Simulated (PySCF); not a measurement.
# TiF₂: ligand-field states

Wanted: ligand-field states for TiF₂.

Computed with PySCF 2.14.0 and routines of our own; the level stands in each step. Atoms count from 0.

## 1. The system as given

3 atoms, charge 0, states of the metal's open shell are computed; geometry from: model start, shaken.

## 2. Optimising the geometry at PBE0-D3(BJ)/def2-TZVP

The job: settings as JSON, then the geometry in Å.

```
{"job": {"xc": "PBE0", "basis": "def2-TZVP", "d3": "d3bj", "grid": 1, "maxiter": 45, "kind": "geom"}, "charge": 0, "metal": "Ti", "open_shell": "d2"}
Ti     0.000020     0.004480    -0.004110
F     -0.013360    -0.006820     1.905130
F      0.000900     0.020100    -1.927380
```

Started as:

```bash
$ OMP_NUM_THREADS=1 python lf_run.py task.json out
```

The driver reads the jobs from task.json and runs them one after another.

Log:

```text
step   0  E = -1048.93729846  max force = 0.042721
step   1  E = -1048.94678161  max force = 0.003084
step   2  E = -1048.94681317  max force = 0.001072
step   3  E = -1048.94681645  max force = 0.000101
optimisation converged
```

Wall time 13 s (1 thread of Arm Neoverse V2, shared host); peak memory 0.33 GiB.

Relaxation path:

| step | energy from step 0 (eV) | largest force component (eV/Å) |
| --- | --- | --- |
| 0 | 0.0000 | 2.1968 |
| 1 | -0.2580 | 0.1586 |
| 2 | -0.2589 | 0.0551 |
| 3 | -0.2590 | 0.0052 |

Close pairs (by a distance rule), those that changed most:

| bond | before (Å) | after (Å) | change (Å) |
| --- | --- | --- | --- |
| Ti0–F2 | 1.923 | 1.806 | -0.117 |
| Ti0–F1 | 1.909 | 1.806 | -0.103 |

The next job starts from the end point, and lists it.

| at the end point | value |
| --- | --- |
| point group (found at 0.08 Å tolerance) | Dinfh |
| rotational constants (GHz, main isotopes) | 4.078, 4.078 |
| dipole moment (D) | 0.02 |
| ⟨S²⟩ | 2.005 |

## 3. Ligand-field states: state-averaged CASSCF

The job: settings as JSON, then the geometry in Å.

```
{"job": {"kind": "lf", "basis": {"metal": "x2c-TZVPall", "ligand": "x2c-SVPall"}, "nevpt": true}, "charge": 0, "metal": "Ti", "open_shell": "d2"}
Ti     0.000000     0.000000     0.000000
F     -0.000000     0.000000     1.805981
F     -0.000000    -0.000000    -1.805909
```

Level: state-averaged CASSCF of the metal d shell, SC-NEVPT2 on the averaged canonical orbitals, state-interaction spin-orbit coupling.

Log:

```text
basis functions 76, electrons 40, active (2e, 5o)
stage 1: DIIS on the effective Fock matrix, level shift 0.30
cycle   1  E = -1051.4120097515  dE = -1.051e+03  max|g| = 4.758e-01
cycle   2  E = -1051.5392170791  dE = -1.272e-01  max|g| = 4.186e-01
cycle   3  E = -1051.6397389856  dE = -1.005e-01  max|g| = 1.799e-01
cycle   4  E = -1051.6947906249  dE = -5.505e-02  max|g| = 7.088e-02
cycle   5  E = -1051.7165584096  dE = -2.177e-02  max|g| = 7.545e-02
cycle   6  E = -1051.7298615377  dE = -1.330e-02  max|g| = 4.735e-02
cycle   7  E = -1051.7351689340  dE = -5.307e-03  max|g| = 2.394e-02
cycle   8  E = -1051.7367617252  dE = -1.593e-03  max|g| = 1.024e-02
cycle   9  E = -1051.7371970254  dE = -4.353e-04  max|g| = 5.199e-03
cycle  10  E = -1051.7372995548  dE = -1.025e-04  max|g| = 3.221e-03
cycle  11  E = -1051.7373329499  dE = -3.340e-05  max|g| = 1.589e-03
cycle  12  E = -1051.7373397237  dE = -6.774e-06  max|g| = 7.394e-04
cycle  13  E = -1051.7373411434  dE = -1.420e-06  max|g| = 3.274e-04
cycle  14  E = -1051.7373414387  dE = -2.953e-07  max|g| = 1.356e-04
cycle  15  E = -1051.7373414938  dE = -5.504e-08  max|g| = 6.545e-05
cycle  16  E = -1051.7373415023  dE = -8.503e-09  max|g| = 3.080e-05
cycle  17  E = -1051.7373415036  dE = -1.384e-09  max|g| = 1.542e-05
cycle  18  E = -1051.7373415039  dE = -2.467e-10  max|g| = 7.165e-06
converged average energy = -1051.7373415039

 mult deg   label        CASSCF/cm-1   NEVPT2/cm-1
   3   2   3Deltag             0.0           0.0
   3   1   3Sigmag-           88.6        3978.0
   1   1   1Sigmag+         7177.3        8345.8
   1   2   1Deltag         10858.3        8396.5
   1   2   1Gammag          7137.2       10129.7
   3   2   3Phig            4357.9       10721.2
   3   2   3Pig             6919.6       12063.5
   1   1   1Sigmag+        26186.2       17314.9
   1   2   1Pig            13928.4       17954.8
   3   2   3Pig            17143.6       18666.7
   1   2   1Pig            21205.9       22155.5
   1   2   1Phig           20150.0       24231.9
   3   1   3Sigmag-        21057.9       27067.9
   1   2   1Deltag         31179.8       36142.4
   1   1   1Sigmag+        47608.1       46613.0

spin-orbit levels / cm-1
      0.00  x2  3Deltag 1.00
    106.30  x2  3Deltag 1.00
    215.87  x2  3Deltag 1.00
   4075.18  x1  3Sigmag- 1.00
   4085.53  x2  3Sigmag- 1.00
   8461.33  x1  1Sigmag+ 1.00
   8503.30  x2  1Deltag 1.00
  10221.94  x2  1Gammag 0.98
  10656.36  x2  3Phig 1.00
  10830.45  x2  3Phig 1.00
  11022.87  x2  3Phig 0.98
  12126.73  x1  3Pig 1.00
  12129.78  x1  3Pig 1.00
  12170.18  x2  3Pig 1.00
  12218.83  x2  3Pig 1.00
  17420.91  x1  1Sigmag+ 1.00
  18051.47  x2  1Pig 0.98
  18713.80  x1  3Pig 1.00
  18716.38  x1  3Pig 1.00
  18789.81  x2  3Pig 0.98
  18838.35  x2  3Pig 1.00
  22265.63  x2  1Pig 1.00
  24341.17  x2  1Phig 1.00
  27177.10  x1  3Sigmag- 1.00
  27178.89  x2  3Sigmag- 1.00
  36252.21  x2  1Deltag 1.00
  46724.20  x1  1Sigmag+ 1.00
```

It took 2.2 s on 1 thread of Arm Neoverse V2, shared host; peak memory 0.33 GiB.

Warnings kept with the result: an active orbital is not mainly the metal shell.


## 4. Ligand-field states: state-averaged CASSCF (basis x2c-TZVPall)

The job: settings as JSON, then the geometry in Å.

```
{"job": {"kind": "lf", "basis": "x2c-TZVPall", "nevpt": true}, "charge": 0, "metal": "Ti", "open_shell": "d2"}
Ti     0.000000     0.000000     0.000000
F     -0.000000     0.000000     1.805981
F     -0.000000    -0.000000    -1.805909
```

Level: state-averaged CASSCF of the metal d shell, SC-NEVPT2 on the averaged canonical orbitals, state-interaction spin-orbit coupling.

Log:

```text
basis functions 110, electrons 40, active (2e, 5o)
stage 1: DIIS on the effective Fock matrix, level shift 0.30
cycle   1  E = -1051.6613309335  dE = -1.052e+03  max|g| = 3.962e-01
cycle   2  E = -1051.7910127305  dE = -1.297e-01  max|g| = 4.014e-01
cycle   3  E = -1051.8895037562  dE = -9.849e-02  max|g| = 1.532e-01
cycle   4  E = -1051.9429649698  dE = -5.346e-02  max|g| = 7.701e-02
cycle   5  E = -1051.9636447464  dE = -2.068e-02  max|g| = 7.248e-02
cycle   6  E = -1051.9768875027  dE = -1.324e-02  max|g| = 4.784e-02
cycle   7  E = -1051.9825069599  dE = -5.619e-03  max|g| = 2.530e-02
cycle   8  E = -1051.9841856070  dE = -1.679e-03  max|g| = 1.198e-02
cycle   9  E = -1051.9847159762  dE = -5.304e-04  max|g| = 5.318e-03
cycle  10  E = -1051.9848453056  dE = -1.293e-04  max|g| = 3.284e-03
cycle  11  E = -1051.9848829972  dE = -3.769e-05  max|g| = 1.655e-03
cycle  12  E = -1051.9848907819  dE = -7.785e-06  max|g| = 7.772e-04
cycle  13  E = -1051.9848923845  dE = -1.603e-06  max|g| = 3.589e-04
cycle  14  E = -1051.9848927398  dE = -3.553e-07  max|g| = 1.466e-04
cycle  15  E = -1051.9848928040  dE = -6.422e-08  max|g| = 5.661e-05
cycle  16  E = -1051.9848928142  dE = -1.021e-08  max|g| = 2.604e-05
cycle  17  E = -1051.9848928159  dE = -1.719e-09  max|g| = 1.361e-05
cycle  18  E = -1051.9848928163  dE = -3.251e-10  max|g| = 6.035e-06
converged average energy = -1051.9848928163

 mult deg   label        CASSCF/cm-1   NEVPT2/cm-1
   3   2   3Deltag             0.0           0.0
   3   1   3Sigmag-           11.9        4051.0
   1   2   1Deltag         10843.0        8355.2
   1   1   1Sigmag+         7132.0        8422.6
   1   2   1Gammag          7055.1       10227.2
   3   2   3Phig            4307.6       10567.1
   3   2   3Pig             6901.7       11892.3
   1   1   1Sigmag+        26266.3       17115.7
   1   2   1Pig            13884.4       17766.1
   3   2   3Pig            17166.7       18421.8
   1   2   1Pig            21236.7       21890.1
   1   2   1Phig           20072.6       24006.2
   3   1   3Sigmag-        21024.9       26580.8
   1   2   1Deltag         31113.3       35582.4
   1   1   1Sigmag+        47505.6       46047.9

spin-orbit levels / cm-1
      0.00  x2  3Deltag 1.00
    106.31  x2  3Deltag 1.00
    215.92  x2  3Deltag 1.00
   4148.15  x1  3Sigmag- 1.00
   4158.56  x2  3Sigmag- 1.00
   8461.95  x2  1Deltag 1.00
   8538.04  x1  1Sigmag+ 1.00
  10311.98  x2  1Gammag 0.96 3Phig 0.04
  10501.87  x2  3Phig 1.00
  10676.40  x2  3Phig 1.00
  10876.83  x2  3Phig 0.96 1Gammag 0.04
  11955.99  x1  3Pig 1.00
  11959.24  x1  3Pig 1.00
  11998.98  x2  3Pig 1.00
  12047.27  x2  3Pig 1.00
  17221.63  x1  1Sigmag+ 1.00
  17861.74  x2  1Pig 0.98
  18468.53  x1  3Pig 1.00
  18471.19  x1  3Pig 1.00
  18545.98  x2  3Pig 0.98
  18593.95  x2  3Pig 1.00
  22000.21  x2  1Pig 1.00
  24115.46  x2  1Phig 1.00
  26690.05  x1  3Sigmag- 1.00
  26691.89  x2  3Sigmag- 1.00
  35692.29  x2  1Deltag 1.00
  46159.14  x1  1Sigmag+ 1.00
```

It took 2.2 s on 1 thread of Arm Neoverse V2, shared host; peak memory 0.33 GiB.

Warnings kept with the result: an active orbital is not mainly the metal shell.

An active orbital is only 53 % metal, under the run's own bar for a metal shell, so levels, ζ, ground spin and magnetism of this run may not be those of the metal's shell and are not read here.

## 5. Ligand-field states: state-averaged CASSCF (avg hs)

The job: settings as JSON, then the geometry in Å.

```
{"job": {"kind": "lf", "basis": {"metal": "x2c-TZVPall", "ligand": "x2c-SVPall"}, "nevpt": true, "avg": "hs"}, "charge": 0, "metal": "Ti", "open_shell": "d2"}
Ti     0.000000     0.000000     0.000000
F     -0.000000     0.000000     1.805981
F     -0.000000    -0.000000    -1.805909
```

Method: state-averaged CASSCF of the metal d shell, SC-NEVPT2 on the averaged canonical orbitals, state-interaction spin-orbit coupling.

Log:

```text
basis functions 76, electrons 40, active (2e, 5o)
stage 1: DIIS on the effective Fock matrix, level shift 0.30
cycle   1  E = -1051.4237594330  dE = -1.051e+03  max|g| = 4.758e-01
cycle   2  E = -1051.5467462226  dE = -1.230e-01  max|g| = 4.374e-01
cycle   3  E = -1051.6529977582  dE = -1.063e-01  max|g| = 1.779e-01
cycle   4  E = -1051.7112278799  dE = -5.823e-02  max|g| = 7.270e-02
cycle   5  E = -1051.7328661743  dE = -2.164e-02  max|g| = 7.452e-02
cycle   6  E = -1051.7461186250  dE = -1.325e-02  max|g| = 4.883e-02
cycle   7  E = -1051.7521357370  dE = -6.017e-03  max|g| = 2.628e-02
cycle   8  E = -1051.7541189063  dE = -1.983e-03  max|g| = 1.194e-02
cycle   9  E = -1051.7547462605  dE = -6.274e-04  max|g| = 6.064e-03
cycle  10  E = -1051.7548866015  dE = -1.403e-04  max|g| = 3.947e-03
cycle  11  E = -1051.7549399131  dE = -5.331e-05  max|g| = 2.011e-03
cycle  12  E = -1051.7549508240  dE = -1.091e-05  max|g| = 9.751e-04
cycle  13  E = -1051.7549533669  dE = -2.543e-06  max|g| = 4.362e-04
cycle  14  E = -1051.7549539189  dE = -5.520e-07  max|g| = 2.035e-04
cycle  15  E = -1051.7549540264  dE = -1.076e-07  max|g| = 1.056e-04
cycle  16  E = -1051.7549540443  dE = -1.785e-08  max|g| = 5.527e-05
cycle  17  E = -1051.7549540476  dE = -3.292e-09  max|g| = 2.856e-05
cycle  18  E = -1051.7549540482  dE = -6.532e-10  max|g| = 1.391e-05
cycle  19  E = -1051.7549540483  dE = -1.198e-10  max|g| = 6.710e-06
converged average energy = -1051.7549540483

 mult deg   label        CASSCF/cm-1   NEVPT2/cm-1
   3   2   3Deltag             0.0           0.0
   3   1   3Sigmag-          156.9        4196.3
   1   2   1Deltag         10739.8        8322.8
   1   1   1Sigmag+         7455.6        8632.1
   1   2   1Gammag          7304.4       10382.7
   3   2   3Phig            4387.7       10876.3
   3   2   3Pig             6959.8       12174.2
   1   1   1Sigmag+        26774.5       16994.9
   1   2   1Pig            14069.7       18081.1
   3   2   3Pig            17041.0       18671.9
   1   2   1Pig            21026.9       22133.9
   1   2   1Phig           20371.5       24445.7
   3   1   3Sigmag-        21186.2       27189.3
   1   2   1Deltag         31432.4       36301.1
   1   1   1Sigmag+        48057.8       46772.0

spin-orbit levels / cm-1
      0.00  x2  3Deltag 1.00
    107.57  x2  3Deltag 1.00
    218.50  x2  3Deltag 1.00
   4294.60  x1  3Sigmag- 1.00
   4305.13  x2  3Sigmag- 1.00
   8431.24  x2  1Deltag 1.00
   8748.95  x1  1Sigmag+ 1.00
  10473.48  x2  1Gammag 0.97
  10810.53  x2  3Phig 1.00
  10986.87  x2  3Phig 1.00
  11184.09  x2  3Phig 0.97
  12237.90  x1  3Pig 1.00
  12241.06  x1  3Pig 1.00
  12282.21  x2  3Pig 1.00
  12331.69  x2  3Pig 1.00
  17103.12  x1  1Sigmag+ 1.00
  18175.31  x2  1Pig 0.97
  18719.83  x1  3Pig 1.00
  18721.62  x1  3Pig 1.00
  18799.94  x2  3Pig 0.97
  18845.29  x2  3Pig 1.00
  22245.32  x2  1Pig 1.00
  24556.26  x2  1Phig 1.00
  27299.79  x1  3Sigmag- 1.00
  27301.63  x2  3Sigmag- 1.00
  36412.27  x2  1Deltag 1.00
  46884.51  x1  1Sigmag+ 1.00
```

Wall time 1.4 s (1 thread of Arm Neoverse V2, shared host); peak memory 0.33 GiB.

Warnings kept with the result: an active orbital is not mainly the metal shell.

An active orbital is only 51 % metal, under the run's own bar for a metal shell, so levels, ζ, ground spin and magnetism of this run may not be those of the metal's shell and are not read here.

## 6. Outcome

| quantity | value |
| --- | --- |
| point group | Dinfh |
| rotational constants (main isotopes) | 4.08, 4.08 GHz |

Relaxing lowered the energy by 0.259 eV in 3 steps; the close pair that moved most is Ti0–F2, from 1.923 to 1.806 Å. No frequency check was run at this level, so the end point may be a saddle. Steps 3, 4, 5 are set aside: its active space failed the test for the metal's shell.
